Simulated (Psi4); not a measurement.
# SnCl2 (SMILES [Cl][Sn][Cl]) at B3LYP/def2-TZVPD (core potential, sweep point 4)

What is the vertical singlet–triplet gap of SnCl2 at B3LYP/def2-TZVPD (core potential, sweep point 4)? Input form: a Python script.

Program for the calculation: Psi4 1.11.

### Step 1. The molecule

SnCl2: 3 atoms, total charge 0, spin state singlet. SMILES: `[Cl][Sn][Cl]`. The shape comes from GFN2-xTB, which is rough for such elements, and wasn't checked as a minimum.

Bond lengths: Sn1–Cl2 2.378 Å, Sn1–Cl3 2.377 Å. Angles: Cl2–Sn1–Cl3 99.5°.

### Step 2. A single-point energy at B3LYP/def2-TZVPD (core potential, sweep point 4)

run.py reads:

```python
import psi4

psi4.set_memory(1600000000)
psi4.set_num_threads(1)
psi4.core.set_output_file('psi4.out', False)

m = psi4.geometry("""
0 1
Sn     0.004910    -0.007160    -1.023740
Cl     1.812600    -0.019020     0.521020
Cl    -1.817510     0.026180     0.502720
symmetry c1
""")

psi4.set_options(dict(basis='def2-TZVPD', puream=True, scf_type='pk', dft_radial_points=99, dft_spherical_points=590))

energy_value = psi4.energy('b3lyp')
print('E =', round(energy_value, 9))
```

Started as:

```console
python run.py
```

psi4.out:

```text
[...]
    !!!  WARNING: ECP capability is in beta. Please check occupations closely.  !!!
[...]
  Running in c1 symmetry.
[...]
  Nuclear repulsion =  208.601236606419718
[...]
  Multiplicity = 1
[...]
  Nalpha       = 28
  Nbeta        = 28
[...]
    Number of basis functions: 148
[...]
   @RKS iter   1: -1134.66641571364789   -8.84890e-01   5.48225e-03 ADIIS/DIIS
[...]
   @RKS iter   8: -1134.95271509401823   -5.64444e-08   5.83202e-07 DIIS
[...]
    Orbital Energies [Eh]
    ---------------------
    Doubly Occupied:
       1A   -101.509183     2A   -101.509148     3A     -9.441958
       4A     -9.441917     5A     -7.199859     6A     -7.199819
       7A     -7.197234     8A     -7.197194     9A     -7.195961
      10A     -7.195921    11A     -5.151302    12A     -3.495661
      13A     -3.489415    14A     -3.487514    15A     -1.077189
      16A     -1.074059    17A     -1.072314    18A     -1.072271
      19A     -1.067064    20A     -0.809539    21A     -0.793696
      22A     -0.492829    23A     -0.371374    24A     -0.342147
      25A     -0.339290    26A     -0.322093    27A     -0.312629
      28A     -0.290990
[...]
  @RKS Final Energy: -1134.95271509401823
   => Energetics <=
    Nuclear Repulsion Energy =            208.6012366064197181
    One-Electron Energy =               -2064.0834948880687989
    Two-Electron Energy =                 780.7977372824963140
    DFT Exchange-Correlation Energy =     -60.2681940948652297
    Empirical Dispersion Energy =           0.0000000000000000
    VV10 Nonlocal Energy =                  0.0000000000000000
    Total Energy =                      -1134.9527150940182310
[...]
 Multipole Moments:
 ------------------------------------------------------------------------------------
     Multipole            Electronic (a.u.)      Nuclear  (a.u.)        Total (a.u.)
 ------------------------------------------------------------------------------------
 L = 1.  Multiply by 2.5417464519 to convert [e a0] to [Debye]
 Dipole X            :         -0.1951421            0.1894463           -0.0056957
 Dipole Y            :        -40.1123626           38.7973534           -1.3150092
 Dipole Z            :         -0.0000002           -0.0000000           -0.0000002
 Magnitude           :                                                    1.3150215
[...]
```

The script printed:

```text
E = -1134.952715094
```

It took 21 s on 1 thread of Intel Xeon Platinum 8488C (Sapphire Rapids), shared host; peak memory 1.2 GiB.

### Step 3. The triplet at the same level

job.py reads:

```python
import psi4

psi4.set_memory('1600 MB')
psi4.set_num_threads(1)
psi4.set_output_file('run.log', False)

mol = psi4.geometry("""
0 3
Sn     0.004910    -0.007160    -1.023740
Cl     1.812600    -0.019020     0.521020
Cl    -1.817510     0.026180     0.502720
units angstrom
symmetry c1
""")

psi4.set_options({
    'basis': 'def2-TZVPD',
    'reference': 'uks',
    'puream': True,
    'scf_type': 'pk',
    'dft_radial_points': 99,
    'dft_spherical_points': 590,
    'maxiter': 150,
})

e_tot = psi4.energy("b3lyp")
print(f'total energy {e_tot:.8f} hartree = {e_tot * 27.211386:.5f} eV')
```

Started as:

```console
python job.py
```

run.log:

```text
[...]
    !!!  WARNING: ECP capability is in beta. Please check occupations closely.  !!!
[...]
  Running in c1 symmetry.
[...]
  Nuclear repulsion =  208.601236606419718
[...]
  Multiplicity = 3
[...]
  Nalpha       = 29
  Nbeta        = 27
[...]
    Number of basis functions: 148
[...]
   @UKS iter   1: -1134.41262797494733   -6.31102e-01   6.09494e-03 DIIS/ADIIS
[...]
   @UKS iter  12: -1134.84313138958214   -1.29250e-07   7.14572e-07 DIIS
[...]
   @S^2 Observed:                2.004722970E+00
[...]
    Orbital Energies [Eh]
    ---------------------
    Alpha Occupied:
       1A   -101.537902     2A   -101.537891     3A     -9.469271
       4A     -9.469258     5A     -7.231838     6A     -7.231827
       7A     -7.222707     8A     -7.222693     9A     -7.222584
      10A     -7.222570    11A     -5.150154    12A     -3.492118
      13A     -3.490098    14A     -3.486932    15A     -1.079208
      16A     -1.073687    17A     -1.069778    18A     -1.069676
      19A     -1.068354    20A     -0.834839    21A     -0.820491
      22A     -0.512572    23A     -0.400006    24A     -0.361957
      25A     -0.356875    26A     -0.341456    27A     -0.333071
      28A     -0.324323    29A     -0.183809
    Alpha Virtual:
[...]
  @UKS Final Energy: -1134.84313138958214
   => Energetics <=
    Nuclear Repulsion Energy =            208.6012366064197181
    One-Electron Energy =               -2063.2684568493409643
    Two-Electron Energy =                 780.0620626626841840
    DFT Exchange-Correlation Energy =     -60.2379738093450570
    Empirical Dispersion Energy =           0.0000000000000000
    VV10 Nonlocal Energy =                  0.0000000000000000
    Total Energy =                      -1134.8431313895821404
[...]
 Multipole Moments:
 ------------------------------------------------------------------------------------
     Multipole            Electronic (a.u.)      Nuclear  (a.u.)        Total (a.u.)
 ------------------------------------------------------------------------------------
 L = 1.  Multiply by 2.5417464519 to convert [e a0] to [Debye]
 Dipole X            :         -0.1936200            0.1894463           -0.0041737
 Dipole Y            :        -39.7106974           38.7973534           -0.9133439
 Dipole Z            :          0.0000001           -0.0000000            0.0000001
 Magnitude           :                                                    0.9133535
[...]
```

Standard output:

```text
total energy -1134.84313139 hartree = -30880.65450 eV
```

Wall time 33 s (1 thread of Intel Xeon Platinum 8488C (Sapphire Rapids), shared host); peak memory 1.2 GiB.

### Step 4. Results

Level: B3LYP/def2-TZVPD (core potential, sweep point 4).

```
                                        quantity           value
                           singlet: total energy  -1134.95272 Eh
                          singlet: dipole moment          3.34 D
                            singlet: HOMO energy        -7.92 eV
                            singlet: LUMO energy        -3.44 eV
                          singlet: HOMO–LUMO gap         4.48 eV
                           triplet: total energy  -1134.84313 Eh
                          triplet: dipole moment          2.32 D
     triplet: HOMO energy (highest over α and β)        -5.00 eV
                                   triplet: ⟨S²⟩           2.005
vertical energy of the triplet above the singlet        2.982 eV
```

In words: At this shape the triplet lies 2.98 eV (288 kJ/mol) above the singlet.
